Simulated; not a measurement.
# PHF2 (difluorophosphine) at r2SCAN/STO-3G

What is the electronic atomisation energy of PHF2 (difluorophosphine) at r2SCAN/STO-3G? 

The results are computed with an electronic-structure code.

65 further runs of the same task are left out: 6 that didn't finish, 59 set aside as unsound or not needed.

**1. The structure to begin with**

PHF2: 4 atoms, total charge 0, spin state singlet. SMILES: `FPF`. Geometry: relaxed at GFN2-xTB.

Bond lengths: F1–P2 1.617 Å, P2–F3 1.617 Å, P2–H4 1.418 Å. Angles: F1–P2–F3 94.7°, F1–P2–H4 92.6°, F3–P2–H4 92.6°.

**2. The energy at r2SCAN/STO-3G**

in.yaml reads:

```yaml
crystal:
  periodic: [false, false, false]
  atoms:
    - {symbol: F, position_ang: [1.200700, 0.603880, -0.244050]}
    - {symbol: P, position_ang: [-0.020800, -0.433020, -0.460000]}
    - {symbol: F, position_ang: [-1.177160, 0.665480, -0.195640]}
    - {symbol: H, position_ang: [-0.002740, -0.836340, 0.899690]}
basis:
  gaussian:
    orbitals: STO-3G
hamiltonian:
  xc: {name: r2SCAN}
accuracy: high
```

Command:

```
$ dft run in.yaml --threads 1 --pin off --max-ram 2610MiB --events-out events.jsonl --progress --plain --runs-dir runs
```

The log of the run:

```text
Warning: RAYON_NUM_THREADS=1 ignored (pool sized by the plan → 1); use --threads N
Functional definition: r2SCAN
  name "r2SCAN"
  parameter k0 = 0.174
  parameter k1 = 0.065
  parameter a1 = 4.9479
  exchange = r2scan_x(k0 = k0, k1 = k1, a1 = a1)
  correlation = r2scan_c
361 factors; integrals over basis functions are off by at most 2.7e-8 eV
mean field evaluation 1: about -14550.4035 eV, gradient 2.1e1 eV
mean field evaluation 2: about -14549.1581 eV, gradient 2.9e1 eV
mean field evaluation 4: about -14552.0430 eV, gradient 4.8e-1 eV
mean field evaluation 8: about -14551.9984 eV, gradient 5.1e-3 eV
mean field evaluation 16: about -14551.9984 eV, gradient 2.5e-8 eV
mean field -14551.99844715 eV, -534.7760792341 hartree, gradient 2.5e-8 eV, S^2 0.000000; 0 other end points of the search recorded, 0 dependent functions left out
reference -14551.99844739 eV, -534.7760792428 hartree; 17, 17 occupied and 3, 3 virtual orbitals, 361 factors
Total energy: -14551.99844739 eV, -534.7760792428 hartree
```

It took 2.4 s on 1 thread of Arm Neoverse V1, shared host; peak memory 0.13 GiB.

**3. The F atom at the same level**

run.yaml reads:

```yaml
crystal:
  periodic: [false, false, false]
  atoms:
    - {symbol: F, position_ang: [0.000000, 0.000000, 0.000000]}
basis:
  gaussian:
    orbitals: STO-3G
accuracy: high
hamiltonian:
  xc: {name: r2SCAN}
total_charge: 0
magnetization:
  spin_polarized: true
  initial_magnetization: 1
```

Run the same way, it converges to -98.25342 Eh (log not shown).

**4. The H atom**

run.yaml reads:

```yaml
basis:
  gaussian: {orbitals: STO-3G}
crystal:
  periodic: [false, false, false]
  atoms:
    - symbol: H
      position_ang: [0.000000, 0.000000, 0.000000]
hamiltonian: {xc: {name: r2SCAN}}
magnetization: {spin_polarized: true, initial_magnetization: 1}
accuracy: high
```

Run the same way, it converges to -0.46646 Eh (log not shown).

**5. The P atom at the same level**

in.yaml reads:

```yaml
crystal:
  periodic: [false, false, false]
  atoms:
    - {symbol: P, position_ang: [0.000000, 0.000000, 0.000000]}
basis:
  gaussian:
    orbitals: STO-3G
magnetization:
  spin_polarized: true
  initial_magnetization: 3
hamiltonian:
  xc: r2scan
accuracy: high
```

Run the same way, it converges to -337.34474 Eh (log not shown).

**6. What came out**

At r2SCAN/STO-3G:

```
                     quantity          value
       molecule: total energy  -534.77608 Eh
         F atom: total energy   -98.25342 Eh
                 F atom: ⟨S²⟩          0.750
         H atom: total energy    -0.46646 Eh
                 H atom: ⟨S²⟩          0.750
         P atom: total energy  -337.34474 Eh
                 P atom: ⟨S²⟩          3.750
electronic atomisation energy      12.464 eV
```

What this shows: Taking the molecule apart into free atoms costs 12.46 eV (1203 kJ/mol), before zero-point energy and without spin-orbit coupling. In a minimal basis such a difference can be off by several eV, whatever the method.
